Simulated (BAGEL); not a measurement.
# BCNF2 (SMILES N#CB(F)F): a chain of runs

We compute a single-point energy (HF/def2-SV(P)), then a single-point energy (NEVPT2(2,2)/def2-SV(P)), then the energy (CASPT2(2,2)/def2-SV(P)) of BCNF2. 

The calculation is run with BAGEL 1.2.2.

### 1 Starting point

BCNF2 has 5 atoms, charge 0, and is taken as a singlet. As SMILES, `N#CB(F)F`. One bond was lengthened or shortened from a relaxed shape.

Bond lengths: N1–C2 1.150 Å, C2–B3 1.775 Å, B3–F4 1.306 Å, B3–F5 1.306 Å. Angles: N1–C2–B3 180.0°, C2–B3–F4 119.9°, C2–B3–F5 119.9°, F4–B3–F5 120.2°.

### 2 A single-point energy at HF/def2-SV(P) (density fitting with svp-jkfit) (run 1)

job.json reads:

```json
{ "bagel": [

{
  "title": "molecule",
  "basis": "def2-sv_p_.json",
  "df_basis": "svp-jkfit",
  "geometry": [
    { "atom": "N", "xyz": [    -1.50196377,     3.75680766,     1.68177877 ] },
    { "atom": "C", "xyz": [    -0.75419914,     1.89561640,     0.84708674 ] },
    { "atom": "B", "xyz": [     0.40062194,    -0.97774430,    -0.44181797 ] },
    { "atom": "F", "xyz": [     2.74237055,    -1.64935296,    -0.04951082 ] },
    { "atom": "F", "xyz": [    -1.09358451,    -2.41488101,    -1.77993304 ] }
  ]
},

{ "title": "hf" },

{ "title": "print", "file": "orbitals.molden", "orbitals": true }

]}
```

The basis set def2-SV(P) is read from a file made from the Basis Set Exchange's data (not shown).

Run with:

```sh
$ BAGEL_NUM_THREADS=1 BAGEL job.json > job.out
```

The program printed:

```text
* using 1 threads per process

  ===============================================================
  ===============================================================

  *** Geometry ***

  { "atom" : "N", "xyz" : [     -1.501964,      3.756808,      1.681779 ] },
  { "atom" : "C", "xyz" : [     -0.754199,      1.895616,      0.847087 ] },
  { "atom" : "B", "xyz" : [      0.400622,     -0.977744,     -0.441818 ] },
  { "atom" : "F", "xyz" : [      2.742371,     -1.649353,     -0.049511 ] },
  { "atom" : "F", "xyz" : [     -1.093585,     -2.414881,     -1.779933 ] },

  Number of auxiliary basis functions:      381

  Since a DF basis is specified, we compute 2- and 3-index integrals:
    o Being stored without compression. Storage requirement is 0.015 GB

  Number of basis functions:       70
  Number of electrons      :       36

    * METHOD: MOLECULE                             0.08

  *** RHF ***

  === Nuclear Repulsion ===
   129.1434831314

      * DIIS with orbital gradients will be used.

  === RHF iteration (def2-sv_p_.json) ===
      0       -315.47879928          0.02671303           0.02
      1       -315.60085508          0.02112951           0.02
      2       -315.73075602          0.00249676           0.02
      3       -315.73305231          0.00128590           0.02
      4       -315.73372929          0.00016138           0.02
      5       -315.73374898          0.00006663           0.02
      6       -315.73375227          0.00002738           0.02
      7       -315.73375304          0.00001120           0.02
      8       -315.73375323          0.00000563           0.02
      9       -315.73375329          0.00000179           0.02
     10       -315.73375329          0.00000089           0.02
     11       -315.73375329          0.00000015           0.02
     12       -315.73375329          0.00000006           0.02
     13       -315.73375329          0.00000002           0.02
     14       -315.73375329          0.00000001           0.02
    * SCF iteration converged.

    * Permanent dipole moment:
           (   -0.345887,     0.860865,     0.386155) a.u.

    * METHOD: HF                                   0.35

    * METHOD: PRINT                                0.00

  ===============================================================
```

It took 0.7 s on 1 thread of Intel Xeon 6975P-C (Granite Rapids), shared host; peak memory 0.14 GiB.

### 3 The energy at NEVPT2(2,2)/def2-SV(P) (density fitting with svp-jkfit) (run 2)

input.json reads:

```json
{ "bagel": [

{
  "title": "molecule",
  "basis": "def2-sv_p_.json",
  "df_basis": "svp-jkfit",
  "geometry": [
    { "atom": "N", "xyz": [    -1.50196377,     3.75680766,     1.68177877 ] },
    { "atom": "C", "xyz": [    -0.75419914,     1.89561640,     0.84708674 ] },
    { "atom": "B", "xyz": [     0.40062194,    -0.97774430,    -0.44181797 ] },
    { "atom": "F", "xyz": [     2.74237055,    -1.64935296,    -0.04951082 ] },
    { "atom": "F", "xyz": [    -1.09358451,    -2.41488101,    -1.77993304 ] }
  ]
},

{ "title": "hf" },

{ "title": "casscf", "nstate": 1, "nact": 2, "nclosed": 17, "active": [11, 24], "maxiter": 200, "natocc": "true" },

{ "title": "nevpt2", "nstate": 1, "nact": 2, "nclosed": 17, "active": [11, 24], "maxiter": 200, "natocc": "true", "ncore": 5 },

{ "title": "print", "file": "orbitals.molden", "orbitals": "true" }

]}
```

The basis set def2-SV(P) is read from a file made from the Basis Set Exchange's data (not shown).

Run with:

```sh
$ BAGEL_NUM_THREADS=1 BAGEL input.json > input.out
```

The program printed:

```text
* using 1 threads per process

  ===============================================================
  ===============================================================

  *** Geometry ***

  { "atom" : "N", "xyz" : [     -1.501964,      3.756808,      1.681779 ] },
  { "atom" : "C", "xyz" : [     -0.754199,      1.895616,      0.847087 ] },
  { "atom" : "B", "xyz" : [      0.400622,     -0.977744,     -0.441818 ] },
  { "atom" : "F", "xyz" : [      2.742371,     -1.649353,     -0.049511 ] },
  { "atom" : "F", "xyz" : [     -1.093585,     -2.414881,     -1.779933 ] },

  Number of auxiliary basis functions:      381

  Since a DF basis is specified, we compute 2- and 3-index integrals:
    o Being stored without compression. Storage requirement is 0.015 GB

  Number of basis functions:       70
  Number of electrons      :       36

    * METHOD: MOLECULE                             0.08

  *** RHF ***

  === Nuclear Repulsion ===
   129.1434831314

      * DIIS with orbital gradients will be used.

  === RHF iteration (def2-sv_p_.json) ===
      0       -315.47879928          0.02671303           0.02
      1       -315.60085508          0.02112951           0.02
      2       -315.73075602          0.00249676           0.02
      3       -315.73305231          0.00128590           0.02
      4       -315.73372929          0.00016138           0.02
      5       -315.73374898          0.00006663           0.02
[... 7 lines of this table left out ...]
     13       -315.73375329          0.00000002           0.02
     14       -315.73375329          0.00000001           0.02
    * SCF iteration converged.

    * Permanent dipole moment:
           (   -0.345887,     0.860865,     0.386155) a.u.

    * METHOD: HF                                   0.35

  ---------------------------
      CASSCF calculation
  ---------------------------

    ==== Active orbitals : =====
         Orbital 11
         Orbital 24
    ============================

    * nstate   :      1
    * nclosed  :     17
    * nact     :      2
    * nvirt    :     51
  === CASSCF iteration (def2-sv_p_.json) ===

    * Using the second-order algorithm

      0  0      -315.73409404     7.15e-05      0.01

      1  0      -315.73437609     7.95e-05      0.10

      2  0      -315.73471591     9.80e-05      0.11

[... 17 lines of this table left out ...]

     12  0      -315.74880230     6.13e-09      0.09

    * Second-order optimization converged. *

     guess   0:   closed 1.                   open ..

  === FCI iteration ===

      0  0      -315.73353374     7.62e-02      0.00
      1  0      -315.74876764     2.78e-03      0.00
      2  0 *    -315.74880230     3.72e-16      0.00

     * ci vector, state   0, <S^2> = 0.0000
       2.     0.9950085370
       .2    -0.0997898352

    * METHOD: CASSCF                               1.34

    * freezing 5 orbitals

  === DF-NEVPT2 calculation ===

    * 3-index integral transformation done
    * assembly done

      NEVPT2 correlation energy:   -0.6990687766      0.08

          (+0)     -0.6300125401
          (+0)'    -0.0175556470
          (+1)     -0.0123770866
          (+1)'    -0.0000000000
          (+2)     -0.0001929000
          (-1)     -0.0307790515
          (-1)'     0.0000000000
          (-2)     -0.0081515513

      NEVPT2 total energy:       -316.4478710754

    * METHOD: NEVPT2                               0.13

    * METHOD: PRINT                                0.00

  ===============================================================
```

Run time: 2.1 s. Hardware: 1 thread of Intel Xeon 6975P-C (Granite Rapids), shared host; peak memory 0.14 GiB.

### 4 A single-point energy at CASPT2(2,2)/def2-SV(P) (density fitting with svp-jkfit) (run 3)

input.json reads:

```json
{ "bagel" : [

{
  "title" : "molecule",
  "basis" : "def2-sv_p_.json",
  "df_basis" : "svp-jkfit",
  "geometry" : [
    { "atom" : "N", "xyz" : [    -1.50196377,     3.75680766,     1.68177877 ] },
    { "atom" : "C", "xyz" : [    -0.75419914,     1.89561640,     0.84708674 ] },
    { "atom" : "B", "xyz" : [     0.40062194,    -0.97774430,    -0.44181797 ] },
    { "atom" : "F", "xyz" : [     2.74237055,    -1.64935296,    -0.04951082 ] },
    { "atom" : "F", "xyz" : [    -1.09358451,    -2.41488101,    -1.77993304 ] }
  ]
},

{ "title" : "hf" },

{ "title" : "casscf", "nstate" : 1, "nact" : 2, "nclosed" : 17, "active" : [11, 24], "maxiter" : 200, "natocc" : true },

{ "title" : "print", "file" : "orbitals.molden", "orbitals" : true },

{ "title" : "smith", "method" : "caspt2", "ms" : true, "xms" : true, "sssr" : true, "shift" : 0.2, "shift_imag" : true, "ncore" : 5 }

]}
```

The basis set def2-SV(P) is read from a file made from the Basis Set Exchange's data (not shown).

Run with:

```sh
$ BAGEL_NUM_THREADS=1 BAGEL input.json > input.out
```

The program printed:

```text
* using 1 threads per process

  ===============================================================
  ===============================================================

  *** Geometry ***

  { "atom" : "N", "xyz" : [     -1.501964,      3.756808,      1.681779 ] },
  { "atom" : "C", "xyz" : [     -0.754199,      1.895616,      0.847087 ] },
  { "atom" : "B", "xyz" : [      0.400622,     -0.977744,     -0.441818 ] },
  { "atom" : "F", "xyz" : [      2.742371,     -1.649353,     -0.049511 ] },
  { "atom" : "F", "xyz" : [     -1.093585,     -2.414881,     -1.779933 ] },

  Number of auxiliary basis functions:      381

  Since a DF basis is specified, we compute 2- and 3-index integrals:
    o Being stored without compression. Storage requirement is 0.015 GB

  Number of basis functions:       70
  Number of electrons      :       36

    * METHOD: MOLECULE                             0.08

  *** RHF ***

  === Nuclear Repulsion ===
   129.1434831314

      * DIIS with orbital gradients will be used.

[... 6 lines left out ...]
    * SCF iteration converged.
[... 1 line left out ...]
    * Permanent dipole moment:
[... 27 lines left out ...]
    * Second-order optimization converged. *
[... 9 lines left out ...]
     * ci vector, state   0, <S^2> = 0.0000
[... 16 lines left out ...]
    * Zeroth order energy : state  0       -1.3712817373
[... 3 lines left out ...]
      -------------------------------------------  CASPT2 iteration  ---------------------------------------------------
       #      aibj      arbs      arbi      airj      risj      airs      arst      rist         Etot      error   time
      ------------------------------------------------------------------------------------------------------------------

       0  -0.62957  -0.00989  -0.03129  -0.01408  -0.00030  -0.01499  -0.00000  -0.00000   -0.7001238  0.0017025   0.05
       1  -0.62993  -0.00993  -0.03141  -0.01432  -0.00032  -0.01531  -0.00000  -0.00000   -0.7012201  0.0002405   0.05
       2  -0.62994  -0.00993  -0.03142  -0.01433  -0.00032  -0.01530  -0.00000  -0.00000   -0.7012470  0.0000367   0.05
       3  -0.62994  -0.00993  -0.03142  -0.01433  -0.00032  -0.01530  -0.00000  -0.00000   -0.7012475  0.0000061   0.05
       4  -0.62994  -0.00993  -0.03142  -0.01433  -0.00032  -0.01530  -0.00000  -0.00000   -0.7012475  0.0000012   0.05
       5  -0.62994  -0.00993  -0.03142  -0.01433  -0.00032  -0.01530  -0.00000  -0.00000   -0.7012475  0.0000002   0.05

      ------------------------------------------------------------------------------------------------------------------

    * CASPT2 energy : state  0     -316.4529645939
        w/o shift correction       -316.4500497894
        reference weight              0.8348538361

    * METHOD: SMITH                                0.41

  ===============================================================
```

Run time: 2.5 s. Hardware: 1 thread of Intel Xeon 6975P-C (Granite Rapids), shared host; peak memory 0.15 GiB.

### 5 Results

| quantity | value |
| --- | --- |
| run 1, HF/def2-SV(P): total energy | -315.73375 Eh |
| run 1, HF/def2-SV(P): dipole moment | 2.55 D |
| run 1, HF/def2-SV(P): HOMO energy | -13.62 eV |
| run 1, HF/def2-SV(P): LUMO energy | 1.86 eV |
| run 1, HF/def2-SV(P): HOMO–LUMO gap | 15.48 eV |
| run 2, NEVPT2(2,2)/def2-SV(P): total energy | -316.44787 Eh |
| run 3, CASPT2(2,2)/def2-SV(P): total energy | -316.45296 Eh |
